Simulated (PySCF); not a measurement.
# TaBr₄−: ligand-field states, part 2 of 2

PySCF 2.14.0. Atoms count from 0.

## 6. Ligand-field states: state-averaged CASSCF (angle to the S4 axis at 65°)

The job: settings as JSON, then the geometry in Å.

```
{"job": {"kind": "lf", "basis": {"metal": "x2c-TZVPall", "ligand": "x2c-SVPall"}, "nevpt": true, "reuse": true}, "charge": -1, "metal": "Ta", "open_shell": "d2"}
Ta     0.000000     0.000000     0.000000
Br     1.576507     1.576507     1.039641
Br    -1.576507    -1.576507     1.039641
Br    -1.576507     1.576507    -1.039641
Br     1.576507    -1.576507    -1.039641
```

Method: state-averaged CASSCF of the metal d shell, SC-NEVPT2 on the averaged canonical orbitals, state-interaction spin-orbit coupling.

The program printed:

```text
basis functions 209, electrons 214, active (2e, 5o)
start from the orbitals of the previous structure
stage 1: DIIS on the effective Fock matrix, level shift 0.30
cycle   1  E = -26016.5096556208  dE = -2.602e+04  max|g| = 6.060e+01
cycle   2  E = -26017.9856823676  dE = -1.476e+00  max|g| = 4.019e-01
cycle   3  E = -26018.0896941231  dE = -1.040e-01  max|g| = 1.268e-01
cycle   4  E = -26018.1041016590  dE = -1.441e-02  max|g| = 4.598e-02
cycle   5  E = -26018.1072495153  dE = -3.148e-03  max|g| = 2.330e-02
cycle   6  E = -26018.1080041545  dE = -7.546e-04  max|g| = 1.211e-02
cycle   7  E = -26018.1082701488  dE = -2.660e-04  max|g| = 7.968e-03
cycle   8  E = -26018.1083636073  dE = -9.346e-05  max|g| = 4.026e-03
cycle   9  E = -26018.1083905633  dE = -2.696e-05  max|g| = 2.249e-03
cycle  10  E = -26018.1083982515  dE = -7.688e-06  max|g| = 1.301e-03
cycle  11  E = -26018.1084004466  dE = -2.195e-06  max|g| = 7.508e-04
cycle  12  E = -26018.1084011419  dE = -6.954e-07  max|g| = 4.234e-04
cycle  13  E = -26018.1084013342  dE = -1.923e-07  max|g| = 2.343e-04
cycle  14  E = -26018.1084013993  dE = -6.507e-08  max|g| = 1.276e-04
cycle  15  E = -26018.1084014202  dE = -2.096e-08  max|g| = 6.902e-05
cycle  16  E = -26018.1084014264  dE = -6.170e-09  max|g| = 3.734e-05
cycle  17  E = -26018.1084014284  dE = -2.037e-09  max|g| = 2.064e-05
cycle  18  E = -26018.1084014291  dE = -6.548e-10  max|g| = 1.166e-05
cycle  19  E = -26018.1084014293  dE = -2.437e-10  max|g| = 7.427e-06
converged average energy = -26018.1084014293

 mult deg   label        CASSCF/cm-1   NEVPT2/cm-1
   3   1   3B1                 0.0           0.0
   1   1   1B1              5619.9        4653.3
   3   2   3E               4851.4        4724.7
   1   1   1A1              8732.9        5864.7
   3   2   3E              10010.1        9452.7
   3   1   3A2             10140.0       10792.6
   1   2   1E              13004.7       11208.5
   3   1   3B2             13040.5       12801.3
   1   1   1A1             15161.2       14020.4
   1   2   1E              16177.7       15144.1
   1   1   1B2             16910.2       15873.9
   1   1   1B1             17268.7       16392.3
   1   1   1B2             22908.2       20667.1
   3   2   3E              21894.7       21626.7
   3   1   3A2             23751.4       22262.7
   1   1   1A1             26368.2       23850.9
   1   1   1A2             26902.5       25415.7
   1   2   1E              30058.8       27784.1
   1   1   1A1             44111.3       39433.2

spin-orbit levels / cm-1
      0.00  x1  3B1 0.84 3E 0.13
    214.47  x2  3B1 0.88 3E 0.08
   3018.39  x1  3E 0.66 1A1 0.26 3A2 0.06
   3964.27  x1  1B1 0.75 3E 0.21 3B2 0.03
   5521.46  x1  3E 0.99
   5859.06  x2  3E 0.84 3B1 0.09 3A2 0.07
   6059.26  x1  3E 0.98
   6630.76  x1  3E 0.81 3B1 0.15
   8148.51  x1  1A1 0.68 3E 0.18 3A2 0.11
   9899.32  x1  3E 0.97
  10541.78  x2  3E 0.94
  10780.05  x1  3E 0.90 1A1 0.04 1A1 0.03
  10951.43  x2  3A2 0.47 1E 0.45 3E 0.03
  10975.19  x1  3E 0.71 1B1 0.22 1B1 0.05
  11271.83  x1  3E 0.98
  12885.29  x1  3A2 0.77 3E 0.16 1A1 0.04
  13687.96  x2  1E 0.46 3A2 0.35 3B2 0.09
  13847.28  x1  3B2 0.91 3E 0.04
  13912.42  x2  3B2 0.83 1E 0.05 3E 0.04
  15104.17  x1  1A1 0.88 3A2 0.06 3A2 0.05
  16420.81  x2  1E 0.83 3A2 0.08 3E 0.04
  16937.34  x1  1B2 0.87 3E 0.08 3E 0.03
  18126.66  x1  1B1 0.92 3E 0.05
  21444.60  x1  1B2 0.73 3E 0.21 1B2 0.05
  21914.46  x1  3E 0.57 3A2 0.37
  22465.45  x2  3A2 0.52 3E 0.45
  22706.14  x1  3E 0.89 1A2 0.10
  23386.42  x1  3E 0.94 3B2 0.04
  24141.12  x1  3E 0.69 1B2 0.25 1B2 0.05
  24326.65  x2  3E 0.47 3A2 0.45 1E 0.04
```

It took 39 s on 1 thread of Arm Neoverse V1, shared host; peak memory 0.68 GiB.

Warnings kept with the result: strongly covalent, metal-shell active space is small for this complex.

Key values:

| quantity | value |
| --- | --- |
| spin-orbit constant ζ | 1549 cm⁻¹ |

Powder susceptibility:

| T (K) | χT (cm³ K/mol) | μ(eff) |
| --- | --- | --- |
| 2 | 0.004 | 0.18 |
| 20 | 0.040 | 0.56 |
| 100 | 0.198 | 1.26 |
| 300 | 0.364 | 1.71 |

## 7. Ligand-field states: state-averaged CASSCF (angle to the S4 axis at 72°)

The job: settings as JSON, then the geometry in Å.

```
{"job": {"kind": "lf", "basis": {"metal": "x2c-TZVPall", "ligand": "x2c-SVPall"}, "nevpt": true, "reuse": true}, "charge": -1, "metal": "Ta", "open_shell": "d2"}
Ta     0.000000     0.000000     0.000000
Br     1.654346     1.654346     0.760182
Br    -1.654346    -1.654346     0.760182
Br    -1.654346     1.654346    -0.760182
Br     1.654346    -1.654346    -0.760182
```

Level: state-averaged CASSCF of the metal d shell, SC-NEVPT2 on the averaged canonical orbitals, state-interaction spin-orbit coupling.

The program printed:

```text
basis functions 209, electrons 214, active (2e, 5o)
start from the orbitals of the previous structure
stage 1: DIIS on the effective Fock matrix, level shift 0.30
cycle   1  E = -26015.1196701574  dE = -2.602e+04  max|g| = 9.380e+01
cycle   2  E = -26017.8682946611  dE = -2.749e+00  max|g| = 5.629e-01
cycle   3  E = -26018.0556102285  dE = -1.873e-01  max|g| = 1.792e-01
cycle   4  E = -26018.0816319531  dE = -2.602e-02  max|g| = 6.683e-02
cycle   5  E = -26018.0885780199  dE = -6.946e-03  max|g| = 3.617e-02
cycle   6  E = -26018.0902047309  dE = -1.627e-03  max|g| = 1.846e-02
cycle   7  E = -26018.0907609360  dE = -5.562e-04  max|g| = 1.187e-02
cycle   8  E = -26018.0909620713  dE = -2.011e-04  max|g| = 6.486e-03
cycle   9  E = -26018.0910224159  dE = -6.034e-05  max|g| = 3.880e-03
cycle  10  E = -26018.0910409045  dE = -1.849e-05  max|g| = 2.265e-03
cycle  11  E = -26018.0910464099  dE = -5.505e-06  max|g| = 1.311e-03
cycle  12  E = -26018.0910483436  dE = -1.934e-06  max|g| = 7.351e-04
cycle  13  E = -26018.0910489067  dE = -5.631e-07  max|g| = 4.059e-04
cycle  14  E = -26018.0910491175  dE = -2.108e-07  max|g| = 2.192e-04
cycle  15  E = -26018.0910491865  dE = -6.898e-08  max|g| = 1.175e-04
cycle  16  E = -26018.0910492079  dE = -2.139e-08  max|g| = 6.288e-05
cycle  17  E = -26018.0910492157  dE = -7.825e-09  max|g| = 3.938e-05
cycle  18  E = -26018.0910492184  dE = -2.714e-09  max|g| = 2.695e-05
cycle  19  E = -26018.0910492194  dE = -1.019e-09  max|g| = 1.822e-05
cycle  20  E = -26018.0910492198  dE = -4.075e-10  max|g| = 1.315e-05
cycle  21  E = -26018.0910492200  dE = -1.783e-10  max|g| = 8.770e-06
converged average energy = -26018.0910492200

 mult deg   label        CASSCF/cm-1   NEVPT2/cm-1
   3   1   3B1                 0.0           0.0
   1   1   1A1              5665.5        1980.8
   3   2   3E               2356.5        2089.9
   1   1   1B1              4273.8        3690.7
   1   2   1E              10441.3        8711.3
   3   1   3A2              8155.0        9713.4
   3   2   3E              10372.1       10905.1
   1   1   1B2             15820.8       15855.7
   1   1   1B1             15964.5       15870.0
   1   1   1A1             17291.9       16996.9
   1   2   1E              17230.6       17017.1
   3   1   3B2             17627.1       17147.7
   1   1   1B2             26429.4       23376.1
   1   1   1A1             28086.5       25598.4
   3   2   3E              27298.1       27706.7
   3   1   3A2             32008.6       31056.1
   1   2   1E              35240.8       33538.3
   1   1   1A2             35149.1       34080.0
   1   1   1A1             55379.9       51244.6

spin-orbit levels / cm-1
      0.00  x1  3B1 0.75 3E 0.22
    290.28  x2  3B1 0.78 3E 0.19
    380.60  x1  3E 0.61 1A1 0.35
   2932.26  x1  3E 1.00
   2954.42  x1  3E 0.48 1B1 0.46 3E 0.05
   3774.24  x2  3E 0.77 3B1 0.19 3A2 0.03
   4791.96  x1  3E 0.75 3B1 0.23
   4820.45  x1  3E 0.51 1B1 0.39 3E 0.09
   4885.96  x1  1A1 0.64 3E 0.28 3A2 0.07
   9269.89  x2  1E 0.65 3A2 0.32
  11482.37  x1  3A2 0.66 3E 0.25 3E 0.06
  11494.81  x1  3E 0.96
  11871.43  x2  3E 0.46 3A2 0.28 1E 0.21
  12177.74  x1  3E 0.80 1B1 0.13 1B1 0.06
  12770.41  x2  3E 0.51 3A2 0.33 1E 0.12
  12910.46  x1  3E 0.70 3A2 0.23 1A1 0.03
  13062.33  x1  3E 0.99
  17461.80  x1  1B1 0.74 3B2 0.21 3E 0.03
  17648.75  x1  1B2 0.95
  18260.04  x2  3B2 0.56 1E 0.37 3E 0.04
  18453.22  x1  1A1 0.96
  18678.90  x1  3B2 0.75 1B1 0.20
  18721.10  x2  1E 0.57 3B2 0.40
  24288.13  x1  1B2 0.88 3E 0.12
  27298.88  x1  1A1 0.82 3E 0.08 3A2 0.05
  29274.17  x2  3E 0.88 3A2 0.08
  29299.72  x1  3E 0.96 3B2 0.03
  29325.25  x1  3E 0.77 1A1 0.13 3A2 0.09
  29374.94  x1  3E 0.95 1A2 0.05
  29692.79  x1  3E 0.86 1B2 0.12
```

Run time: 42 s. Hardware: 1 thread of Arm Neoverse V1, shared host; peak memory 0.67 GiB.

Warnings kept with the result: strongly covalent, metal-shell active space is small for this complex; spin Hamiltonian not valid, low-lying orbital states.

From this job:

| quantity | value |
| --- | --- |
| spin-orbit constant ζ | 1558 cm⁻¹ |

Powder susceptibility:

| T (K) | χT (cm³ K/mol) | μ(eff) |
| --- | --- | --- |
| 2 | 0.002 | 0.12 |
| 20 | 0.020 | 0.40 |
| 100 | 0.101 | 0.90 |
| 300 | 0.238 | 1.38 |

## 8. Ligand-field states: state-averaged CASSCF (angle to the S4 axis at 80°)

The job: settings as JSON, then the geometry in Å.

```
{"job": {"kind": "lf", "basis": {"metal": "x2c-TZVPall", "ligand": "x2c-SVPall"}, "nevpt": true, "reuse": true}, "charge": -1, "metal": "Ta", "open_shell": "d2"}
Ta     0.000000     0.000000     0.000000
Br     1.713056     1.713056     0.427175
Br    -1.713056    -1.713056     0.427175
Br    -1.713056     1.713056    -0.427175
Br     1.713056    -1.713056    -0.427175
```

With the program's defaults for keys left out, this is: state-averaged CASSCF of the metal d shell, SC-NEVPT2 on the averaged canonical orbitals, state-interaction spin-orbit coupling.

The program printed:

```text
basis functions 209, electrons 214, active (2e, 5o)
start from the orbitals of the previous structure
stage 1: DIIS on the effective Fock matrix, level shift 0.30
cycle   1  E = -26014.1989086671  dE = -2.601e+04  max|g| = 1.235e+02
cycle   2  E = -26017.7921665893  dE = -3.593e+00  max|g| = 6.614e-01
cycle   3  E = -26018.0215153015  dE = -2.293e-01  max|g| = 2.236e-01
cycle   4  E = -26018.0543907169  dE = -3.288e-02  max|g| = 7.399e-02
cycle   5  E = -26018.0634237568  dE = -9.033e-03  max|g| = 3.920e-02
cycle   6  E = -26018.0656438288  dE = -2.220e-03  max|g| = 2.167e-02
cycle   7  E = -26018.0664198171  dE = -7.760e-04  max|g| = 1.464e-02
cycle   8  E = -26018.0667054209  dE = -2.856e-04  max|g| = 8.990e-03
cycle   9  E = -26018.0667949590  dE = -8.954e-05  max|g| = 5.418e-03
cycle  10  E = -26018.0668239579  dE = -2.900e-05  max|g| = 3.154e-03
cycle  11  E = -26018.0668332658  dE = -9.308e-06  max|g| = 1.822e-03
cycle  12  E = -26018.0668370282  dE = -3.762e-06  max|g| = 1.013e-03
cycle  13  E = -26018.0668385101  dE = -1.482e-06  max|g| = 5.519e-04
cycle  14  E = -26018.0668392928  dE = -7.828e-07  max|g| = 2.889e-04
cycle  15  E = -26018.0668397282  dE = -4.353e-07  max|g| = 1.999e-04
cycle  16  E = -26018.0668399882  dE = -2.600e-07  max|g| = 1.466e-04
cycle  17  E = -26018.0668401265  dE = -1.383e-07  max|g| = 1.055e-04
cycle  18  E = -26018.0668401971  dE = -7.056e-08  max|g| = 7.080e-05
cycle  19  E = -26018.0668402269  dE = -2.977e-08  max|g| = 4.423e-05
cycle  20  E = -26018.0668402377  dE = -1.083e-08  max|g| = 2.601e-05
cycle  21  E = -26018.0668402417  dE = -4.031e-09  max|g| = 1.446e-05
cycle  22  E = -26018.0668402432  dE = -1.477e-09  max|g| = 9.825e-06
converged average energy = -26018.0668402432

 mult deg   label        CASSCF/cm-1   NEVPT2/cm-1
   1   1   1A1                 0.0           0.0
   3   2   3E              -2704.2        1443.0
   3   1   3B1             -2454.6        1906.0
   1   1   1B1               948.3        5024.0
   1   2   1E               5635.0        8338.4
   3   1   3A2              4175.2       10894.0
   3   2   3E               8910.5       14732.0
   1   1   1B2             12075.5       17429.7
   1   1   1B1             12852.3       17785.6
   1   1   1A1             16428.3       20987.0
   1   2   1E              16086.5       21006.4
   3   1   3B2             20690.4       24166.4
   1   1   1B2             29518.7       29434.9
   1   1   1A1             27786.5       30285.1
   3   2   3E              31679.6       36830.9
   1   2   1E              38936.6       42082.2
   3   1   3A2             39053.4       42808.8
   1   1   1A2             42039.5       45578.1
   1   1   1A1             67495.1       67345.6

spin-orbit levels / cm-1
      0.00  x1  1A1 0.49 3E 0.49
   2068.18  x1  3B1 0.52 3E 0.45
   2239.80  x2  3E 0.56 3B1 0.42
   2902.37  x1  3E 1.00
   3630.57  x1  3E 0.80 1B1 0.19
   4276.54  x1  1A1 0.50 3E 0.44 3A2 0.05
   4752.19  x2  3B1 0.54 3E 0.41 1E 0.03
   5872.59  x1  3E 0.52 3B1 0.46
   7018.24  x1  1B1 0.72 3E 0.20 3E 0.08
  10136.47  x2  1E 0.80 3A2 0.18
  13391.00  x1  3A2 0.88 3E 0.06 3E 0.05
  13731.61  x2  3A2 0.74 1E 0.16 3E 0.05
  15881.81  x1  3E 0.92 1B2 0.05
  16382.49  x1  3E 0.83 1B1 0.08 1B1 0.08
  17110.11  x2  3E 0.93 3A2 0.05
  17515.44  x1  3E 0.91 3A2 0.04 1A1 0.03
  17828.17  x1  3E 0.99
  20191.61  x1  1B2 0.92 3E 0.06
  20408.62  x1  1B1 0.90 3E 0.08
  23362.90  x2  1E 0.96
  23435.81  x1  1A1 0.97
  26283.03  x2  3B2 0.97
  26283.69  x1  3B2 0.96
  31288.80  x1  1B2 0.94 3E 0.06
  32886.84  x1  1A1 0.94 3E 0.04
  38882.37  x1  3E 0.97
  39097.53  x1  3E 0.93 1B2 0.06
  39171.79  x2  3E 0.94
  39491.81  x1  3E 0.93 3A2 0.05
  39564.83  x1  3E 0.97
```

Wall time 45 s (1 thread of Arm Neoverse V1, shared host); peak memory 0.67 GiB.

Warnings kept with the result: an active orbital is not mainly the metal shell.

An active orbital is only 54 % metal, under the run's own bar for a metal shell, so levels, ζ, ground spin and magnetism of this run may not be those of the metal's shell and are not read here.

## 9. Ligand-field states: state-averaged CASSCF (angle to the S4 axis at 90°)

The job: settings as JSON, then the geometry in Å.

```
{"job": {"kind": "lf", "basis": {"metal": "x2c-TZVPall", "ligand": "x2c-SVPall"}, "nevpt": true, "reuse": true}, "charge": -1, "metal": "Ta", "open_shell": "d2"}
Ta     0.000000     0.000000     0.000000
Br     1.739483     1.739483     0.000000
Br    -1.739483    -1.739483     0.000000
Br    -1.739483     1.739483     0.000000
Br     1.739483    -1.739483     0.000000
```

Method: state-averaged CASSCF of the metal d shell, SC-NEVPT2 on the averaged canonical orbitals, state-interaction spin-orbit coupling.

The program printed:

```text
basis functions 209, electrons 214, active (2e, 5o)
start from the orbitals of the previous structure
stage 1: DIIS on the effective Fock matrix, level shift 0.30
cycle   1  E = -26012.5488534580  dE = -2.601e+04  max|g| = 1.614e+02
cycle   2  E = -26017.6642341411  dE = -5.115e+00  max|g| = 8.147e-01
cycle   3  E = -26017.9794906959  dE = -3.153e-01  max|g| = 2.810e-01
cycle   4  E = -26018.0271236171  dE = -4.763e-02  max|g| = 8.236e-02
cycle   5  E = -26018.0408427512  dE = -1.372e-02  max|g| = 5.239e-02
cycle   6  E = -26018.0445197092  dE = -3.677e-03  max|g| = 3.414e-02
cycle   7  E = -26018.0458846286  dE = -1.365e-03  max|g| = 2.340e-02
cycle   8  E = -26018.0464605662  dE = -5.759e-04  max|g| = 1.467e-02
cycle   9  E = -26018.0466916890  dE = -2.311e-04  max|g| = 8.980e-03
cycle  10  E = -26018.0468225001  dE = -1.308e-04  max|g| = 5.286e-03
cycle  11  E = -26018.0469045194  dE = -8.202e-05  max|g| = 3.197e-03
cycle  12  E = -26018.0469872180  dE = -8.270e-05  max|g| = 3.222e-03
cycle  13  E = -26018.0470727575  dE = -8.554e-05  max|g| = 3.180e-03
cycle  14  E = -26018.0471502448  dE = -7.749e-05  max|g| = 3.082e-03
cycle  15  E = -26018.0472834928  dE = -1.332e-04  max|g| = 2.922e-03
cycle  16  E = -26018.0473466426  dE = -6.315e-05  max|g| = 2.661e-03
cycle  17  E = -26018.0474256408  dE = -7.900e-05  max|g| = 2.368e-03
cycle  18  E = -26018.0475015804  dE = -7.594e-05  max|g| = 1.983e-03
cycle  19  E = -26018.0475501811  dE = -4.860e-05  max|g| = 1.612e-03
cycle  20  E = -26018.0475757509  dE = -2.557e-05  max|g| = 1.311e-03
cycle  21  E = -26018.0475943900  dE = -1.864e-05  max|g| = 1.030e-03
cycle  22  E = -26018.0476042607  dE = -9.871e-06  max|g| = 8.001e-04
cycle  23  E = -26018.0476104808  dE = -6.220e-06  max|g| = 5.809e-04
cycle  24  E = -26018.0476136342  dE = -3.153e-06  max|g| = 4.026e-04
cycle  25  E = -26018.0476151773  dE = -1.543e-06  max|g| = 3.100e-04
cycle  26  E = -26018.0476158967  dE = -7.195e-07  max|g| = 2.187e-04
cycle  27  E = -26018.0476162392  dE = -3.425e-07  max|g| = 1.324e-04
cycle  28  E = -26018.0476163688  dE = -1.296e-07  max|g| = 8.022e-05
cycle  29  E = -26018.0476164152  dE = -4.640e-08  max|g| = 5.000e-05
cycle  30  E = -26018.0476164299  dE = -1.472e-08  max|g| = 3.035e-05
cycle  31  E = -26018.0476164340  dE = -4.064e-09  max|g| = 2.080e-05
cycle  32  E = -26018.0476164359  dE = -1.928e-09  max|g| = 1.137e-05
cycle  33  E = -26018.0476164365  dE = -5.530e-10  max|g| = 6.433e-06
converged average energy = -26018.0476164365

 mult deg   label        CASSCF/cm-1   NEVPT2/cm-1
   1   1   1A1g                0.0           0.0
   3   2   3Eg             -2666.6        2010.9
   3   1   3B2g            -1056.0        3727.4
   1   1   1B2g             2031.1        6692.2
   1   2   1Eg              5891.1        9077.7
   3   1   3A2g             4832.9       12591.3
   3   2   3Eg             10913.8       17876.4
   1   1   1B1g            12664.7       19272.4
   1   1   1B2g            14112.3       19955.2
   1   1   1A1g            18482.5       23787.3
   1   2   1Eg             18236.9       24226.7
   3   1   3B1g            27288.0       33064.7
   1   1   1A1g            30776.5       34386.9
   1   1   1B1g            32007.7       36858.7
   3   2   3Eg             39272.8       47408.2
   1   2   1Eg             45827.7       52674.8
   3   1   3A2g            49064.7       55853.9
   1   1   1A2g            52556.5       59234.5
   1   1   1A1g            83490.5       89113.1

spin-orbit levels / cm-1
      0.00  x1  1A1g 0.55 3Eg 0.44
   2975.86  x2  3Eg 0.75 3B2g 0.22
   3039.76  x1  3Eg 0.60 3B2g 0.38
   3096.21  x1  3Eg 1.00
   4108.74  x1  3Eg 0.85 1B2g 0.14
   4287.44  x1  3Eg 0.51 1A1g 0.44 3A2g 0.04
   5860.29  x2  3B2g 0.73 3Eg 0.21 1Eg 0.05
   6920.18  x1  3B2g 0.60 3Eg 0.38
   8492.31  x1  1B2g 0.80 3Eg 0.14 3Eg 0.06
  10803.30  x2  1Eg 0.83 3A2g 0.13 3B2g 0.04
  14746.58  x1  3A2g 0.91 3Eg 0.05
  15044.50  x2  3A2g 0.82 1Eg 0.11
  18453.57  x1  3Eg 0.86 1B1g 0.12
  18962.70  x1  3Eg 0.82 1B2g 0.12 1B2g 0.06
  19945.99  x2  3Eg 0.95
  20495.40  x1  3Eg 0.93
  20838.98  x1  3Eg 1.00
  21922.01  x1  1B1g 0.86 3Eg 0.12
  22390.50  x1  1B2g 0.87 3Eg 0.11
  26063.24  x1  1A1g 0.97
  26347.21  x2  1Eg 0.97
  34969.42  x1  3B1g 0.97
  34972.79  x2  3B1g 0.98
  36717.77  x1  1A1g 0.96 3Eg 0.03
  38621.27  x1  1B1g 0.97 3Eg 0.03
  49078.67  x1  3Eg 0.98
  49192.00  x1  3Eg 0.96 1B1g 0.03
  49475.35  x2  3Eg 0.96
  49994.99  x1  3Eg 0.96 3A2g 0.03
  50037.41  x1  3Eg 0.98
```

It took 65 s on 1 thread of Arm Neoverse V1, shared host; peak memory 0.67 GiB.

Warnings kept with the result: strongly covalent, metal-shell active space is small for this complex.

Key values:

| quantity | value |
| --- | --- |
| spin-orbit constant ζ | 1753 cm⁻¹ |

Powder susceptibility:

| T (K) | χT (cm³ K/mol) | μ(eff) |
| --- | --- | --- |
| 2 | 0.000 | 0.06 |
| 20 | 0.004 | 0.18 |
| 100 | 0.021 | 0.41 |
| 300 | 0.062 | 0.70 |

## 10. Ligand field across the series

From the NEVPT2 states (cm⁻¹; the spread is that of the fitted one-electron ligand-field levels):

| step | setting | ground state | next state | orbital spread | Racah B | ζ | μ(eff), 300 K |
| --- | --- | --- | --- | --- | --- | --- | --- |
| 2 | as given | 3A2 | 1E at 6883 | 6464 | 407 | 1554 | 1.86 |
| 3 | angle to the S4 axis at 45 | 3B1 | 3B2 at 3056 | 11128 | 360 | 1541 | 1.50 |
| 4 | angle to the S4 axis at 50 | 3B1 | 3B2 at 5052 | 8808 | 385 | 1551 | 1.79 |
| 5 | angle to the S4 axis at 60 | 3B1 | 1B1 at 5649 | 11221 | 392 | 1552 | 1.82 |
| 6 | angle to the S4 axis at 65 | 3B1 | 1B1 at 4653 | 17059 | 408 | 1549 | 1.71 |
| 7 | angle to the S4 axis at 72 | 3B1 | 1A1 at 1981 | 26342 | 417 | 1558 | 1.38 |
| 9 | angle to the S4 axis at 90 | 1A1g | 3Eg at 2011 | 44481 | 417 | 1753 | 0.70 |

## 11. What came out

What follows sums up all 2 parts.

```
                                                         quantity       value
            spin-orbit constant ζ (step 2, state-averaged CASSCF)   1554 cm⁻¹
ground multiplicity, μ(eff) at 300 K (step 2, 4 donors at 2.46 Å)  3, 1.86 μB
ground multiplicity, μ(eff) at 300 K (step 3, 4 donors at 2.46 Å)  3, 1.50 μB
ground multiplicity, μ(eff) at 300 K (step 4, 4 donors at 2.46 Å)  3, 1.79 μB
ground multiplicity, μ(eff) at 300 K (step 5, 4 donors at 2.46 Å)  3, 1.82 μB
ground multiplicity, μ(eff) at 300 K (step 6, 4 donors at 2.46 Å)  3, 1.71 μB
ground multiplicity, μ(eff) at 300 K (step 7, 4 donors at 2.46 Å)  3, 1.38 μB
ground multiplicity, μ(eff) at 300 K (step 9, 4 donors at 2.46 Å)  1, 0.70 μB
```

In words: In step 2, χT goes from 0.40 at 2 K to 0.43 cm³ K/mol at 300 K, as higher levels fill or mix in. Step 8 is set aside: its active space failed the test for the metal's shell. In step 9 the ground spin is not settled: NEVPT2 puts multiplicity 1 lowest, 2011 cm⁻¹ below multiplicity 3, and CASSCF favours 3. The spread of the ligand-field levels runs from 6464 cm⁻¹ (as given) to 44481 cm⁻¹ (angle to the S4 axis at 90); μ(eff) at 300 K: 0.70 to 1.86 μB; the ground multiplicity changes (3, 1). The bonding is strongly covalent, and an active space of the metal's shell alone is small for it, so these values are rough.
